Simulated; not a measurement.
# VClO: the cost of one run

Computed with an electronic-structure code (DFT PBE+U (U_eff = 3.2 eV on V 3d), scalar-relativistic, plane waves, PAW, unless a step's input says otherwise).

These runs use a low cutoff (300 eV) and a coarse mesh on purpose, to show what cheap settings give: their numbers aren't properties of the material.

The runs add the D3(BJ) dispersion term to the functional named.

**1. The starting structure**

It takes space group Pmmn (No. 59, orthorhombic). The conventional cell has a = 3.300 Å, b = 3.780 Å, c = 7.910 Å, α = 90.00°, β = 90.00°, γ = 90.00°. V (site symmetry mm2) is surrounded by 4 O at 1.97 to 2.08 Å and 2 Cl at 2.36 Å. Around Cl (site symmetry mm2) lie 2 V at 2.36 Å. O (site symmetry mm2) has 4 V at 1.97 to 2.08 Å as nearest neighbours.

Structure file:

```
CELL_PARAMETERS angstrom
3.30000 0.00000 0.00000
0.00000 3.78000 0.00000
0.00000 0.00000 7.91000
ATOMIC_POSITIONS crystal
V 0.00000 0.50000 0.11480
V 0.50000 0.00000 0.88520
Cl 0.50000 0.50000 0.32790
Cl 0.00000 0.00000 0.67210
O 0.50000 0.50000 0.95420
O 0.00000 0.00000 0.04580
```

The moments start at V 2.00 μB.

**2. Seeding the open shells on a coarse mesh**

The input, input.yaml:

```yaml
crystal:
  lattice:
    - [3.3, 0.0, 0.0]
    - [0.0, 3.78, 0.0]
    - [0.0, 0.0, 7.91]
  atoms:
    - { symbol: V, position: [0.0, 0.5, 0.1148], spin: 2.0 }
    - { symbol: V, position: [0.5, 0.0, 0.8852], spin: 2.0 }
    - { symbol: Cl, position: [0.5, 0.5, 0.3279] }
    - { symbol: Cl, position: [0.0, 0.0, 0.6721] }
    - { symbol: O, position: [0.5, 0.5, 0.9542] }
    - { symbol: O, position: [0.0, 0.0, 0.0458] }
basis:
  ecutwfc: 300
  ecutrho_ratio: 4
kpoints:
  mp_grid: { grid: [4, 4, 2] }
hamiltonian:
  xc: pbe
  hubbard: { sites: [{ species: V, l: d, u_eff: 3.25 }] }
  dispersion: d3bj
scf:
  occupations: { method: gaussian, width: 0.05 }
output:
  forces: true
  stress: true
  eigenvalues: true
  populations: true
  hubbard: { sites: [{ species: V, l: d }] }
magnetization:
  spin_polarized: true
```

The run is started by

```sh
$ dft run input.yaml --threads 2 --pin off --max-ram 5120MiB --backend cpu --events-out ev --progress --plain --runs-dir out
```

Q: Estimate wall time and peak memory on 2 threads of Intel Xeon Platinum 8488C (Sapphire Rapids), shared host.

About 19 s, with a peak of 0.59 GiB.
